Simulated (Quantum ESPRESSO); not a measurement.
TiOs7:

```
CELL_PARAMETERS angstrom
5.20064 0.00000 0.00000
0.00000 5.20064 0.00000
0.00000 0.00000 5.20064
ATOMIC_POSITIONS crystal
Ti 0.00000 0.00000 0.00000
Os 0.81654 0.50000 0.50000
Os 0.18346 0.50000 0.50000
Os 0.50000 0.81654 0.50000
Os 0.50000 0.18346 0.50000
Os 0.50000 0.50000 0.81654
Os 0.50000 0.50000 0.18346
Os 0.50000 0.50000 0.50000
```

The cell was built by a generator and needn't be a form met in nature.

Base run:

```yaml
Program: Quantum ESPRESSO 7.5
Functional: PBE
Potentials_or_basis: SSSP 1.3 efficiency PBE
Cutoff: 748 eV
Density_cutoff: 5987 eV
k_mesh: 5 × 5 × 5
Occupations: fermi-dirac, width 0.05 eV
Spin: no spin polarisation
```

Its results: band gap on the k mesh none (metal or under the smearing width); pressure 449.8 GPa; largest force 76.651 eV/Å.

Question: The run is repeated on the same cell with these changes: functional from PBE to optB88-vdW. What comes out?

Answer: Band gap on the k mesh none (metal or under the smearing width); pressure 452.2 GPa; largest force 77.238 eV/Å.

Caveats: the pressure on the cell as given is tens of GPa; forces of over 1 eV/Å show positions far from the minimum, so gaps and moduli don't describe the material at rest (some runs); the potentials were made for another functional, which shifts forces and pressure (some runs); spin-orbit coupling is left out, which moves the levels of the heavy elements (some runs).

Wall time of the runs with 8 atoms in the input: PBE single point, 13 min; optB88-vdW band structure, 25 min. They ran on one thread of Intel Xeon Platinum 8259CL (Skylake/Cascade Lake). The times give a sense of scale, and aren't a controlled comparison. The hosts were shared, so the times are rough.
